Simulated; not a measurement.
# CdFeC4N4: a trial structure relaxed, part 3 of 4

The task: take a trial cell of CdFeC4N4 to zero force and stress.

DFT PBE, scalar-relativistic, plane waves, PAW.

### 4 Relaxation on the finer mesh

The end of the coarse run is made exact in the group found at a tolerance of 0.06 Å and reduced to its primitive cell.

Contents of input.yaml:

```yaml
crystal:
  lattice:
    - [6.1607102528, 0.0, 0.0]
    - [0.0, 6.1607102528, 0.0]
    - [0.0, 0.0, 6.1607102528]
  atoms:
    - { symbol: Cd, position: [0.5, 0.5, 0.5] }
    - { symbol: Fe, position: [0.0, 0.0, 0.0], spin: 3.19 }
    - { symbol: C, position: [0.186215191, 0.186215191, 0.186215191] }
    - { symbol: C, position: [0.186215191, 0.813784809, 0.813784809] }
    - { symbol: C, position: [0.813784809, 0.186215191, 0.813784809] }
    - { symbol: C, position: [0.813784809, 0.813784809, 0.186215191] }
    - { symbol: "N", position: [0.2956272401, 0.2956272401, 0.2956272401] }
    - { symbol: "N", position: [0.2956272401, 0.7043727599, 0.7043727599] }
    - { symbol: "N", position: [0.7043727599, 0.2956272401, 0.7043727599] }
    - { symbol: "N", position: [0.7043727599, 0.7043727599, 0.2956272401] }
basis:
  ecutwfc: 420
kpoints:
  mp_grid: { grid: [6, 6, 6] }
hamiltonian:
  xc: pbe
scf:
  occupations: { method: gaussian, width: 0.1 }
output:
  forces: true
  stress: true
  eigenvalues: true
  populations: true
  write_density: true
  write_potential: true
  elf: true
  volumetric_format: npy
magnetization:
  spin_polarized: true
relax:
  adjacent_minimum: "off"
  f_tol: 0.01
  max_steps: 80
  cell: { stress_tol: 0.05 }
```

Command:

```bash
$ dft run input.yaml --threads 1 --pin off --max-ram 2560MiB --backend cpu --events-out ev --progress --plain --runs-dir out
```

What it wrote:

```text
Warning: RAYON_NUM_THREADS=1 ignored (pool sized by the plan → 1); use --threads N
Engine: dft, x86_64-unknown-linux-gnu
Pseudopotentials: kind: paw
Pseudopotential: Cd, paw, valence charge 20, recommended cutoff 420 eV (normal), Cd.paw
Pseudopotential: Fe, paw, valence charge 16, recommended cutoff 420 eV (normal), Fe.paw
Pseudopotential: C, paw, valence charge 4, recommended cutoff 420 eV (normal), C.paw
Pseudopotential: N, paw, valence charge 5, recommended cutoff 420 eV (normal), N.paw
Functional definition: PBE
  parameter kappa = 0.804
  parameter beta = 0.06672455060314922
  exchange = pbe_x(kappa = kappa, mu = beta*pi^2/3)
  correlation = pbe_c(beta = beta)
Crystal: 10 atoms, lattice volume = 233.826 Å³
Basis set: ecut = 420 eV, 4553 PW (Γ), exchange–correlation on 90×90×90 points (8 copies of the dense FFT grid, shifted against one another)
Bands: 48, of which v1, the nominal top of the filled ones, is band 36 counted from 1 (35 counted from 0)
Symmetry: 24 space group operations
Space group: P-43m (ITA 215), of the structure as read, at distance tolerance 6.2e-5 Å
Magnetic group: BNS 215.70 (UNI 1572), of the structure as read, at distance tolerance 6.2e-5 Å
k-points: 20 of 216 (time reversal used)
Non-local potential: Cd, projectors of the file, l = 0: 3, l = 1: 2, l = 2: 2, l = 3: 1
Non-local potential: Fe, projectors of the file, l = 0: 3, l = 1: 2, l = 2: 3, l = 3: 1
Non-local potential: C, projectors of the file, l = 0: 2, l = 1: 2, l = 2: 1
Non-local potential: N, projectors of the file, l = 0: 2, l = 1: 2, l = 2: 1
PAW form: soft (Blöchl's): semilocal exchange-correlation on the pseudo side does not see the compensation charge
PAW one-centre angular grid: Cd, 590 points (default); XC on 64 Gauss nodes
PAW one-centre angular grid: Fe, 590 points (default); XC on 64 Gauss nodes
PAW one-centre angular grid: C, 110 points (default); XC on 64 Gauss nodes
PAW one-centre angular grid: N, 110 points (default); XC on 64 Gauss nodes
Initial density: superposition of atomic densities (chi_scale 0.1, normalization cell, long waves kept (reshape's long-wave potential 0.04 eV rms))
Starting moments: Σ|m| = 3.19 μB on 1 of 10 sites
Initial wavefunctions: pseudopotential atomic-orbital guess
Functional: x = pbe(κ = 0.804, μ = 0.2195149727645171), c = pbe(β = 0.06672455060314922)
SCF iter   1: F=—  HF=-15275.117105 eV  |F-HF|=—  |Δ(HF+E_count)|=         —  Δρ=5.05e-2 (↑5.05e-2 ↓4.15e-2)  dr2=1.63e1  dr2_m=4.49e-1  M=4.000 μB ∫|m|=4.001 μB  β_m=0.30  ethr=3.10e-3  ⟨swp⟩=6.6  Hψ=8139  notcnv=0
Mixer restart at iter 1: flushing history
preconditioner: auto → none  [metal: Δε(μ)=0.002 eV  Ē_g=11.524 eV  σ=0.100 eV  W_gap=0.01  n_scr=32 (ndim 8)  ℏωp=18.2 eV  f_vac=0.296  D(μ)=11.24/eV (n_scr^D=92)  sad-step TF]
SCF iter   2: F=—  HF=-15273.000787 eV  |F-HF|=—  |Δ(HF+E_count)|=    2.12e0  Δρ=3.09e-2 (↑3.09e-2 ↓2.89e-2)  dr2=7.74e0  dr2_m=1.48e-1  M=4.000 μB ∫|m|=4.003 μB  β_m=0.55  ethr=3.10e-3  ⟨swp⟩=2.8  Hψ=3806  notcnv=0  defer=156
SCF iter   3: F=—  HF=-15270.650429 eV  |F-HF|=—  |Δ(HF+E_count)|=    2.35e0  Δρ=9.81e-3 (↑9.81e-3 ↓9.08e-3)  dr2=8.71e-1  dr2_m=3.60e-3  M=4.000 μB ∫|m|=4.014 μB  β_m=0.52  ethr=3.10e-3  ⟨swp⟩=3.0  Hψ=3906  notcnv=0  defer=148
SCF iter   4: F=—  HF=-15270.532358 eV  |F-HF|=—  |Δ(HF+E_count)|=   1.18e-1  Δρ=1.03e-2 (↑1.03e-2 ↓6.89e-3)  dr2=5.20e-1  dr2_m=8.81e-3  M=4.000 μB ∫|m|=4.028 μB  β_m=0.45  ethr=1.21e-3  ⟨swp⟩=3.2  Hψ=3989  notcnv=0  defer=155
SCF iter   5: F=—  HF=-15270.511917 eV  |F-HF|=—  |Δ(HF+E_count)|=   2.04e-2  Δρ=4.18e-3 (↑4.18e-3 ↓3.48e-3)  dr2=9.98e-2  dr2_m=1.05e-3  M=4.000 μB ∫|m|=4.029 μB  β_m=0.62  ethr=7.23e-4  ⟨swp⟩=2.2  Hψ=2642  notcnv=0  defer=164
SCF iter   6: F=—  HF=-15270.517693 eV  |F-HF|=—  |Δ(HF+E_count)|=         —  Δρ=2.15e-3 (↑2.15e-3 ↓1.99e-3)  dr2=4.99e-2  dr2_m=1.68e-4  M=4.000 μB ∫|m|=4.034 μB  β_m=0.62  ethr=1.39e-4  ⟨swp⟩=2.6  Hψ=3353  notcnv=0  defer=159
Mixer restart at iter 6: flushing history
SCF iter   7: F=—  HF=-15270.550664 eV  |F-HF|=—  |Δ(HF+E_count)|=   3.30e-2  Δρ=4.60e-3 (↑4.60e-3 ↓3.99e-3)  dr2=2.36e-1  dr2_m=9.76e-4  M=4.000 μB ∫|m|=4.031 μB  β_m=0.41  ethr=6.93e-5  ⟨swp⟩=2.8  Hψ=3875  notcnv=0  defer=150  recentre
SCF iter   8: F=—  HF=-15270.512696 eV  |F-HF|=—  |Δ(HF+E_count)|=   3.80e-2  Δρ=6.66e-4 (↑6.06e-4 ↓6.66e-4)  dr2=4.28e-3  dr2_m=7.75e-5  M=4.000 μB ∫|m|=4.035 μB  β_m=0.51  ethr=6.93e-5  ⟨swp⟩=2.4  Hψ=3696  notcnv=0  defer=145
SCF iter   9: F=—  HF=-15270.512730 eV  |F-HF|=—  |Δ(HF+E_count)|=   3.50e-5  Δρ=1.99e-4 (↑1.28e-4 ↓1.99e-4)  dr2=1.25e-4  dr2_m=3.07e-5  M=4.000 μB ∫|m|=4.037 μB  β_m=0.52  ethr=5.95e-6  ⟨swp⟩=1.9  Hψ=2416  notcnv=0  defer=143
SCF iter  10: F=—  HF=-15270.512775 eV  |F-HF|=—  |Δ(HF+E_count)|=   4.47e-5  Δρ=4.80e-5 (↑4.80e-5 ↓3.88e-5)  dr2=5.03e-6  dr2_m=2.64e-6  M=4.000 μB ∫|m|=4.038 μB  β_m=0.62  ethr=1.74e-7  ⟨swp⟩=2.1  Hψ=3047  notcnv=0  defer=143
SCF iter  11: F=—  HF=-15270.512779 eV  |F-HF|=—  |Δ(HF+E_count)|=   3.31e-6  Δρ=4.48e-5 (↑2.01e-5 ↓4.48e-5)  dr2=7.10e-6  dr2_m=8.05e-7  M=4.000 μB ∫|m|=4.039 μB  β_m=0.53  ethr=6.98e-9  ⟨swp⟩=2.0  Hψ=3260  notcnv=0  defer=143
SCF iter  12: F=—  HF=-15270.512778 eV  |F-HF|=—  |Δ(HF+E_count)|=   6.52e-7  Δρ=2.27e-5 (↑2.27e-5 ↓9.92e-6)  dr2=9.99e-7  dr2_m=4.08e-7  M=4.000 μB ∫|m|=4.039 μB  β_m=0.51  ethr=6.98e-9  ⟨swp⟩=2.0  Hψ=3292  notcnv=0  defer=143
SCF iter  13: F=—  HF=-15270.512778 eV  |F-HF|=—  |Δ(HF+E_count)|=   2.08e-7  Δρ=9.08e-6 (↑9.08e-6 ↓7.24e-6)  dr2=9.79e-8  dr2_m=1.20e-7  M=4.000 μB ∫|m|=4.039 μB  β_m=0.67  ethr=1.39e-9  ⟨swp⟩=2.5  Hψ=2883  notcnv=0  defer=143
SCF iter  14: F=-15270.512778 eV  HF=-15270.512778 eV  |F-HF|=1.00e-8  |Δ(HF+E_count)|=   1.31e-7  Δρ=2.68e-6 (↑2.68e-6 ↓2.19e-6)  dr2=1.66e-8  dr2_m=8.83e-9  M=4.000 μB ∫|m|=4.040 μB  ethr=1.36e-10  ⟨swp⟩=14.4  Hψ=14070  notcnv=0
SCF 1 converged in 14 iterations: F = -15270.512778 eV  dr2 = 1.66e-8
relax step   1: F+E_penalty+E_count = -15270.51277821 eV  Δ(F+E_penalty+E_count) = +0.000e0 eV  max|allowed force component| = 5.970e-3 eV/Å  Δτ_max = 0.0000 Å  P = +0.305 GPa  Ω = 233.826 Å³  (14 SCF iters, dr2 threshold 1.00e-7 eV, accepted)
[... 16 lines left out ...]
relax step   2: F+E_penalty+E_count = -15270.51232406 eV  Δ(F+E_penalty+E_count) = +4.541e-4 eV  max|allowed force component| = 2.211e-2 eV/Å  Δτ_max = 0.0018 Å  P = +0.092 GPa  Ω = 234.946 Å³  energy of the carried Pulay correction = -1.827e-3 eV  (8 SCF iters, dr2 threshold 2.33e-7 eV, accepted)
[... 13 lines left out ...]
relax step   3: F+E_penalty+E_count = -15270.51161236 eV  Δ(F+E_penalty+E_count) = +7.117e-4 eV  max|allowed force component| = 4.971e-3 eV/Å  Δτ_max = 0.0025 Å  P = -0.006 GPa  Ω = 235.610 Å³  energy of the carried Pulay correction = -2.907e-3 eV  (9 SCF iters, dr2 threshold 3.06e-8 eV, accepted)
[... 13 lines left out ...]
relax step   4: F+E_penalty+E_count = -15270.51494015 eV  Δ(F+E_penalty+E_count) = -3.328e-3 eV  max|allowed force component| = 5.160e-3 eV/Å  Δτ_max = 0.0000 Å  P = +0.013 GPa  Ω = 235.610 Å³  stress off target by 1.30e-2 GPa  SCF on the basis re-selected at this cell (its energy is not comparable with the rows above)  (9 SCF iters)
basis re-selected at this cell: Δ(F+E_penalty+E_count) = -3.328e-3 eV, ΔP = +0.019 GPa vs the last step (what re-selecting the basis moved, of the pressure what is left beyond the Pulay correction that the steps carried, after the strain that the cell walked since its last selection, with what the two solves' SCF thresholds leave and, on support functions, any second-order correction that the steps lacked; it is no measure of the basis error at this ecutwfc). This SCF's stress stands 1.30e-2 GPa from its target on what of the cell is left free (relax.cell.stress_tol is 5.00e-2 GPa) and its largest allowed force component is 5.16e-3 eV/Å (relax.f_tol is 1.00e-2 eV/Å): within both
SCF converged after 9 iterations
Magnetization: 4.0000 μB (38.0000 up, 34.0000 down)
Absolute magnetization: 4.0412 μB (∫|ρ↑−ρ↓|, with the PAW one-centre terms)
Spin contamination: 0.0310 ħ² per cell (⟨S²⟩ above its minimum at these occupations)
Per-site moments (μB) at R_I (Å): [(0.0055608405542252, 0.9020058635830477), (2.915533281103095, 0.8226313640486149), (0.0018190830360732516, 0.48177081658072257), (0.0018190830360732746, 0.48177081658072163), (0.001819083036073294, 0.48177081658072163), (0.001819083036073335, 0.48177081658072163), (0.03344042743097693, 0.48177081658072257), (0.03344042743097689, 0.48177081658072163), (0.033440427430976874, 0.48177081658072163), (0.03344042743097681, 0.48177081658072163)]
Free energy (F): -15270.514940 eV
Harris-Foulkes:  -15270.514940 eV  (|F-HF|=2.18e-11)
Internal energy: -15270.459071 eV  (E = F + TS)
E sigma→0 (E₀):  -15270.487005 eV
Entropy (-TS):   -0.055869 eV (-5.587 meV/atom)
Fermi energy:    0.677844 eV
--- Per-component energies (eV) ---
  E_band       = -1400.307187
  E_kinetic    = 1697.958035
  E_local      = -11682.008330  (includes V_loc(G=0)·N_el)
  E_nonlocal   = 559.731619
  E_hartree    = 4929.289649
  E_xc         = -709.212590
  E_vxc        = -891.634599  (∫ρ·V_xc dr)
  E_paw        = -6357.035551  (= ΣΔE_a)
  E_vpaw       = -942.934538  (= ΣTr[D̂ρ^β])
  E_aug_tail   = 0.001204  (compensation charges beyond the density's cutoff)
  E_ewald      = -3709.183105
  E_smearing   = -0.055869  (= −TS)
  E_closure    = -0.000000  (closes the sum)
  Σ components = -15270.514940   (vs F -15270.514940, Δ=0.00e0)
--- Forces (eV/Å), atoms counted from 1 ---
  atom   1  Cd     0.00000000     0.00000000     0.00000000
  atom   2  Fe    -0.00000000     0.00000000     0.00000000
  atom   3  C      0.00452283     0.00452283     0.00452283
  atom   4  C      0.00452283    -0.00452283    -0.00452283
  atom   5  C     -0.00452283     0.00452283    -0.00452283
  atom   6  C     -0.00452283    -0.00452283     0.00452283
  atom   7  N     -0.00516008    -0.00516008    -0.00516008
  atom   8  N     -0.00516008     0.00516008     0.00516008
  atom   9  N      0.00516008    -0.00516008     0.00516008
  atom  10  N      0.00516008     0.00516008    -0.00516008
  max |Σ_I F_I| component: 4.34e-18 eV/Å
--- Stress (GPa, compression-positive) ---
        0.013005      -0.000000       0.000000
       -0.000000       0.013005       0.000000
        0.000000       0.000000       0.013005
  P = ⅓ Tr σ = 0.0130 GPa (0.130 kbar)
--- Band table (eV; the first three rows and the last of 40) ---
  k-point 0 ↑: bands = ["-100.9692", "-88.4808", "-62.0570", "-62.0570", "-62.0570", "-54.5006", "-54.5006", "-54.5006", "-16.8893", "-16.8191", "-16.8191", "-16.8191", "-7.9231", "-7.9231", "-7.9231", "-7.3179", "-7.0101", "-7.0101", "-5.3486", "-5.3486", "-5.3486", "-5.2534", "-3.7172", "-3.7172", "-3.7172", "-3.4460", "-3.4460", "-2.8199", "-2.8199", "-2.8199", "-2.7393", "-2.7393", "-2.7393", "-1.6163", "-1.6163", "-0.6309", "-0.6309", "-0.6309", "4.4907", "4.4907", "4.4907", "4.8897", "5.2316", "5.2316", "6.0510", "6.0510", "6.0510", "6.5825"]
[... 3 lines left out ...]
--- Relaxed structure (3 steps of the walk, 3 accepted, 1 SCFs on fresh bases) ---
  F+E_penalty+E_count = -15270.51494015 eV   max|allowed force component| = 5.160e-3 eV/Å   (the final SCF, on the basis selected at the relaxed cell)
  cell:  # Å, volume = 235.6100 Å³
    - [6.1763407431184305, -2.246918268451775e-34, 3.209883240645393e-34]
    - [-3.209883240645393e-35, 6.1763407431184305, -5.055566104016494e-34]
    - [3.209883240645393e-34, -4.895071941984224e-34, 6.1763407431184305]
  atoms:
    - { symbol: Cd, position: [0.5, 0.5, 0.5] }
    - { symbol: Fe, position: [-7.0394621918324e-21, -1.7598655479580865e-21, 7.039462191832456e-21] }
    - { symbol: C, position: [0.18641868311857684, 0.18641868311857684, 0.18641868311857684] }
    - { symbol: C, position: [0.18641868311857684, 0.8135813168814231, 0.8135813168814231] }
    - { symbol: C, position: [0.8135813168814231, 0.18641868311857684, 0.8135813168814231] }
    - { symbol: C, position: [0.8135813168814231, 0.8135813168814231, 0.18641868311857684] }
    - { symbol: N, position: [0.2955940502598571, 0.2955940502598571, 0.2955940502598571] }
    - { symbol: N, position: [0.2955940502598571, 0.7044059497401431, 0.7044059497401431] }
    - { symbol: N, position: [0.7044059497401431, 0.2955940502598571, 0.7044059497401431] }
    - { symbol: N, position: [0.7044059497401431, 0.7044059497401431, 0.2955940502598571] }
--- Löwdin populations: 10 sites ---
  site symbol       q [e]    m [muB]
     0     Cd     18.4970     0.0092
     1     Fe     14.9334     3.2536
     2      C      4.1292     0.0760
     3      C      4.1292     0.0760
     4      C      4.1292     0.0760
     5      C      4.1292     0.0760
     6      N      5.3506     0.0863
     7      N      5.3506     0.0863
     8      N      5.3506     0.0863
     9      N      5.3506     0.0863
  spilling = 0.009032 (of n_electrons = 72.000000)
```

Wall time 3.1 min (1 thread of Intel Xeon Platinum 8259CL at 2.50GHz (Skylake/Cascade Lake), shared host); peak memory 0.79 GiB.

Step by step:

| step | energy from step 1 (eV/cell) | largest force component (eV/Å) | pressure (GPa) | volume (Å³) |
| --- | --- | --- | --- | --- |
| 1 | 0.0000 | 0.0060 | 0.31 | 233.83 |
| 2 | 0.0005 | 0.0221 | 0.09 | 234.95 |
| 3 | 0.0012 | 0.0050 | -0.01 | 235.61 |
| 4 | -0.0022 | 0.0052 | 0.01 | 235.61 |

Step 1 is the start. Step 4 repeats the geometry before it on a plane-wave basis chosen anew for that cell, so its energy need not be comparable with the rows above.

|  | before | after | change |
| --- | --- | --- | --- |
| a (Å) | 6.161 | 6.176 | +0.3 % |
| b (Å) | 6.161 | 6.176 | +0.3 % |
| c (Å) | 6.161 | 6.176 | +0.3 % |
| volume (Å³/atom) | 23.38 | 23.56 | +0.8 % |
| shortest distance (Å) | 1.167 | 1.168 | 0.0 % |
| space group (0.01 Å) | P-43m | P-43m | same |

Forces and stress were held to the start's 24 operations: a distortion of lower symmetry was not tested.

Per atom:

```
atom  moment in the atom's sphere (μB)  Löwdin electrons
 Cd1                              0.01             18.50
 Fe2                              2.92             14.93
  C3                              0.00              4.13
  C4                              0.00              4.13
  C5                              0.00              4.13
  C6                              0.00              4.13
  N7                              0.03              5.35
  N8                              0.03              5.35
  N9                              0.03              5.35
 N10                              0.03              5.35
```

The Löwdin counts miss 0.65 of the 72 electrons, which the atomic orbitals do not span, so they are no charges.

Density in a lattice plane of the grid's cell (edges 6.18 and 6.18 Å, at 0.186 of the third edge), which holds C.

Ten even steps from ' ' (0.00 e/Å³) to '@' (2.13 e/Å³):
```
..                                  ..::::::....
                                  ..--++++==--..
                                ::--**##%%##==::
                              ..--**%%@@##**==..
                            ..::==##@@@@**==::..
                            ..::==**##**==::..  
                              ..------::....    
                                ........        
                                                
                                                
                                                
          ........                              
      ....::------..                            
    ..::==**##**==::..                          
  ..::==**@@@@##==::..                          
  ..==**##@@%%**--..                            
  ::==##%%##**--::                              
  ..--==++++--..                                
......::::::..                                  
....                                          ..
```
Columns run along the first of these edges and rows up along the second, over one cell in 24 and 20 even steps from the bottom left corner. Atoms in the plane (fractional): C at (0.19, 0.19), C at (0.81, 0.81).

ELF in the same plane.

Ten even steps from '0' (0.00) to '9' (0.91):
```
211233321000001346899863
321111000000013467789997
631000000000134677534899
741000000000245788611589
631000000001356789865677
420000000001357788987766
200000000000257788887653
000000000000135777765431
000000000000013556543210
000012332100000123321000
001234565531000000000000
013456777753100000000000
235678888775200000000000
466778988775310000000002
677656898765310000000013
798511688754200000000014
699843577643100000000013
379998776431000000011112
236899864310000012333211
113577642100000124677531
```
Columns run along the first of these edges and rows up along the second, over one cell in 24 and 20 even steps from the bottom left corner. Atoms in the plane (fractional): C at (0.19, 0.19), C at (0.81, 0.81).

Both are smooth fields of the valence electrons: close to the nuclei they are not physical.

Spin density (up less down) in a lattice plane of the grid's cell (edges 6.18 and 6.18 Å, at 0.186 of the third edge), which holds C.

Ten even steps from ' ' (-0.01 e/Å³) to '@' (0.05 e/Å³):
```
%%@@@@##++--::::..................::::------==**
##%%##**==--::::....................::--==::::==
++++++==--::::....................    ..====----
--------::::..................::::..    ..------
::::::::::..................::------::    ..::::
::::........................::--++++--..........
............................::--====--::........
..............................::::::::::........
................................::::............
................................................
..............::::..............................
..........::::::::::............................
..........::--====--::..........................
::..........--++++--::........................::
::::::..    ::------::..................::::::::
--------..    ..::::..................::::------
++----====..    ....................::::--==++++
##==::::==--::....................::::--==**##%%
%%**==------::::..................::::--++##@@@@
@@@@##**==--::::..................::::--==**##@@
```
Columns run along the first of these edges and rows up along the second, over one cell in 24 and 20 even steps from the bottom left corner. Atoms in the plane (fractional): C at (0.19, 0.19), C at (0.81, 0.81).

Outside the cores ELF peaks at 0.94 in the shell around C, 0.6 Å from C; 0.90 in the shell around N, 0.6 Å from N; 0.86 between the atoms, 0.6 Å from C.

(Part 3 of 4 ends here.)
